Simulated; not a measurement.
What does this script print? It uses an electronic-structure code through its Python package.

The script, `bde_ch6fnsi.py`:
```python
import dft as az
from ase import Atoms


def energy(molecule, charge=0, unpaired=0):
    calc = molecule.calculation().basis(gaussian="pcseg-2").functional("b3lyp")
    if charge:
        calc = calc.charge(charge)
    if unpaired:
        calc = calc.spin("collinear", total=unpaired)
    return calc.run(threads=1, backend="cpu").report["free_energy_ev"]

def without(molecule, index):
    rest = az.Crystal.molecule()
    for i, site in enumerate(molecule.cartesian_sites):
        if i != index:
            rest = rest.atom(site.symbol, site.position_ang)
    return rest

atoms = Atoms(["C", "N", "Si", "F", "H", "H", "H", "H", "H", "H"], positions=[
    [-0.7817, 0.8445, -0.6624],
    [-0.4524, 0.0985, 0.4858],
    [0.9909, -0.7401, 0.5991],
    [1.0162, -1.9192, -0.459],
    [-0.9164, 0.2622, -1.5909],
    [-1.803, 1.375, -0.4961],
    [-0.0843, 1.6952, -0.8643],
    [-1.1438, -0.5621, 0.66],
    [1.1189, -1.2832, 2.0211],
    [2.1387, 0.1781, 0.3098],
])
mol = az.Crystal.molecule_from_ase(atoms)

whole = energy(mol, 0)
hydrogen = energy(az.Crystal.molecule().atom("H", (0, 0, 0)), 0, 1)
print(f"E(molecule) = {whole:.5f} eV, E(H) = {hydrogen:.5f} eV")
for index in [6, 7, 9]:
    radical = energy(without(mol, index), 0, 1)
    print(f"H{index}: homolysis {(radical + hydrogen - whole):.3f} eV")
    anion = energy(without(mol, index), -1)
    print(f"H{index}: loss of a proton {(anion - whole):.3f} eV")
```

```console
$ python bde_ch6fnsi.py
E(molecule) = -13224.80083 eV, E(H) = -13.67026 eV
H6: homolysis 4.877 eV
H6: loss of a proton 18.080 eV
H7: homolysis 4.629 eV
H7: loss of a proton 16.394 eV
H9: homolysis 4.309 eV
H9: loss of a proton 17.531 eV
```

Total energies depend on the basis set; only differences at equal settings carry meaning. The geometry is a force-field or estimated start, not a minimum of this method, and the basis set is short of its limit. All parts are taken at fixed geometry, without zero-point energy. b3lyp holds the VWN-RPA fit, as in Gaussian; the form of ORCA and Turbomole is b3lyp5. Anions want diffuse functions, which this basis lacks. Hardware and time: 68 s on 1 thread of Arm Neoverse V1, on a shared host, peak memory 0.52 GiB.
